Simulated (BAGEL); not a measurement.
# InNH2F2 (SMILES [NH2][In]([F])[F]): a chain of runs

We compute the energy (HF/x2c-SVPall), then a single-point energy (NEVPT2(2,2)/x2c-SVPall) of InNH2F2. 

The calculation is run with BAGEL 1.2.2.

1 further run of the same task is left out (set aside as unsound or not needed).

### 1 Starting point

InNH2F2: 6 atoms, total charge 0, spin state singlet. SMILES: `[NH2][In]([F])[F]`. The N1–H6 distance was set to 1.618 Å, away from the relaxed value. At this shape a bond of the SMILES string is far longer than usual.

Bond lengths: N1–In2 1.998 Å, In2–F3 1.935 Å, In2–F4 1.935 Å, N1–H5 1.011 Å. Angles: N1–In2–F3 124.1°, N1–In2–F4 124.1°, F3–In2–F4 111.4°, In2–N1–H5 114.2°. A long bond or contact: N1–H6 1.618 Å.

### 2 The energy at HF/x2c-SVPall (DKH2, density fitting with AutoAux) (run 1)

Input file hf.json:

```json
{ "bagel" : [

{
  "title" : "molecule",
  "basis" : "x2c-svpall.json",
  "df_basis" : "x2c-svpall-autoaux.json",
  "angstrom" : false,
  "dkh" : true,
  "geometry" : [
    { "atom" : "N", "xyz" : [     0.62770655,     2.03450560,    -0.32739694 ] },
    { "atom" : "In", "xyz" : [     1.63171804,    -1.55748582,     0.25785124 ] },
    { "atom" : "F", "xyz" : [     4.63921716,    -2.57642614,     2.07179935 ] },
    { "atom" : "F", "xyz" : [    -0.04787054,    -4.42986953,    -1.25884295 ] },
    { "atom" : "H", "xyz" : [     1.17875069,     3.23674936,     1.05210313 ] },
    { "atom" : "H", "xyz" : [    -2.35573259,     2.42999882,    -0.86832915 ] }
  ]
},

{
  "title" : "hf"
},

{
  "title" : "print",
  "file" : "orbitals.molden",
  "orbitals" : true
}

]}
```

The basis set x2c-SVPall is read from a file made from the Basis Set Exchange's data (not shown).

On the command line:

```bash
$ BAGEL_NUM_THREADS=1 BAGEL hf.json > hf.out
```

Log:

```text
* using 1 threads per process

  ===============================================================
  ===============================================================

  *** Geometry ***

  { "atom" : "N", "xyz" : [      0.627707,      2.034506,     -0.327397 ] },
  { "atom" : "In", "xyz" : [      1.631718,     -1.557486,      0.257851 ] },
  { "atom" : "F", "xyz" : [      4.639217,     -2.576426,      2.071799 ] },
  { "atom" : "F", "xyz" : [     -0.047871,     -4.429870,     -1.258843 ] },
  { "atom" : "H", "xyz" : [      1.178751,      3.236749,      1.052103 ] },
  { "atom" : "H", "xyz" : [     -2.355733,      2.429999,     -0.868329 ] },

  Number of auxiliary basis functions:      748

  Since a DF basis is specified, we compute 2- and 3-index integrals:
    o Being stored without compression. Storage requirement is 0.046 GB

  Number of basis functions:       88
  Number of electrons      :       76

    * METHOD: MOLECULE                             0.52

  *** RHF ***

  === Nuclear Repulsion ===
   394.0548577242

      * DIIS with orbital gradients will be used.

  === RHF iteration (x2c-svpall.json) ===
      0      -6130.20135543          0.02356642           0.25
      1      -6130.39073851          0.01784135           0.25
      2      -6130.57445380          0.00121151           0.24
      3      -6130.57621153          0.00067422           0.24
      4      -6130.57662856          0.00021731           0.24
      5      -6130.57671137          0.00006545           0.24
      6      -6130.57672290          0.00001906           0.24
      7      -6130.57672374          0.00000739           0.24
      8      -6130.57672385          0.00000347           0.25
      9      -6130.57672387          0.00000136           0.24
     10      -6130.57672387          0.00000059           0.25
     11      -6130.57672388          0.00000037           0.25
     12      -6130.57672388          0.00000018           0.25
     13      -6130.57672388          0.00000006           0.25
     14      -6130.57672388          0.00000002           0.25
     15      -6130.57672388          0.00000001           0.24
    * SCF iteration converged.

    * Permanent dipole moment:
           (    0.763612,    -1.338080,    -0.340490) a.u.

    * METHOD: HF                                   4.51

    * METHOD: PRINT                                0.01

  ===============================================================
```

It took 5.4 s on 1 thread of Arm Neoverse V2, shared host; peak memory 0.2 GiB.

### 3 A single-point energy at NEVPT2(2,2)/x2c-SVPall (DKH2, density fitting with AutoAux) (run 2)

Input file input.json:

```json
{ "bagel" : [

{
  "title" : "molecule",
  "basis" : "x2c-svpall.json",
  "df_basis" : "x2c-svpall-autoaux.json",
  "angstrom" : "false",
  "dkh" : "true",
  "geometry" : [
    { "atom" : "N", "xyz" : [  0.62770655,  2.03450560, -0.32739694 ] },
    { "atom" : "In", "xyz" : [  1.63171804, -1.55748582,  0.25785124 ] },
    { "atom" : "F", "xyz" : [  4.63921716, -2.57642614,  2.07179935 ] },
    { "atom" : "F", "xyz" : [ -0.04787054, -4.42986953, -1.25884295 ] },
    { "atom" : "H", "xyz" : [  1.17875069,  3.23674936,  1.05210313 ] },
    { "atom" : "H", "xyz" : [ -2.35573259,  2.42999882, -0.86832915 ] }
  ]
},
{
  "title" : "hf"
},
{
  "title" : "nevpt2",
  "nstate" : 1,
  "nact" : 2,
  "nclosed" : 37,
  "nspin" : 0,
  "active" : [37, 39],
  "maxiter" : 200,
  "natocc" : "true",
  "ncore" : 21
},
{
  "title" : "print",
  "file" : "orbitals.molden",
  "orbitals" : "true"
}

]}
```

The basis set x2c-SVPall is read from a file made from the Basis Set Exchange's data (not shown).

On the command line:

```bash
$ BAGEL_NUM_THREADS=1 BAGEL input.json > input.out
```

Log:

```text
* using 1 threads per process

  ===============================================================
  ===============================================================

  *** Geometry ***

  { "atom" : "N", "xyz" : [      0.627707,      2.034506,     -0.327397 ] },
  { "atom" : "In", "xyz" : [      1.631718,     -1.557486,      0.257851 ] },
  { "atom" : "F", "xyz" : [      4.639217,     -2.576426,      2.071799 ] },
  { "atom" : "F", "xyz" : [     -0.047871,     -4.429870,     -1.258843 ] },
  { "atom" : "H", "xyz" : [      1.178751,      3.236749,      1.052103 ] },
  { "atom" : "H", "xyz" : [     -2.355733,      2.429999,     -0.868329 ] },

  Number of auxiliary basis functions:      748

  Since a DF basis is specified, we compute 2- and 3-index integrals:
    o Being stored without compression. Storage requirement is 0.046 GB

[... 18 lines left out ...]
    * SCF iteration converged.
[... 1 line left out ...]
    * Permanent dipole moment:
[... 22 lines left out ...]
      0  0     -6130.57819283     2.76e-04      0.07

      1  0     -6130.58846135     1.28e-03      1.17
[... 23 lines of this table left out ...]
     13  0     -6130.62238682     6.34e-09      1.00

    * Second-order optimization converged. *

     guess   0:   closed 1.                   open ..

  === FCI iteration ===

      0  0     -6130.57436781     9.13e-02      0.00
      1  0     -6130.62202420     6.94e-03      0.00
      2  0 *   -6130.62238682     6.67e-16      0.00

     * ci vector, state   0, <S^2> = 0.0000
       2.     0.9670509893
       .2    -0.2545827649

  === DF-NEVPT2 calculation ===

    * 3-index integral transformation done
    * assembly done

      NEVPT2 correlation energy:   -0.6266940820      0.18

          (+0)     -0.5424395417
          (+0)'    -0.0407033582
          (+1)     -0.0073428226
          (+1)'    -0.0000422167
          (+2)     -0.0004951639
          (-1)     -0.0317614208
          (-1)'    -0.0001187944
          (-2)     -0.0037907638

      NEVPT2 total energy:       -6131.2490809031

    * METHOD: NEVPT2                              17.20

    * METHOD: PRINT                                0.01

  ===============================================================
```

Run time: 23 s. Hardware: 1 thread of Arm Neoverse V2, shared host; peak memory 0.22 GiB.

### 4 Summary of results

```
                                   quantity           value
         run 1, HF/x2c-SVPall: total energy  -6130.57672 Eh
        run 1, HF/x2c-SVPall: dipole moment          4.01 D
          run 1, HF/x2c-SVPall: HOMO energy       -11.73 eV
          run 1, HF/x2c-SVPall: LUMO energy         0.59 eV
        run 1, HF/x2c-SVPall: HOMO–LUMO gap        12.33 eV
run 2, NEVPT2(2,2)/x2c-SVPall: total energy  -6131.24908 Eh
```
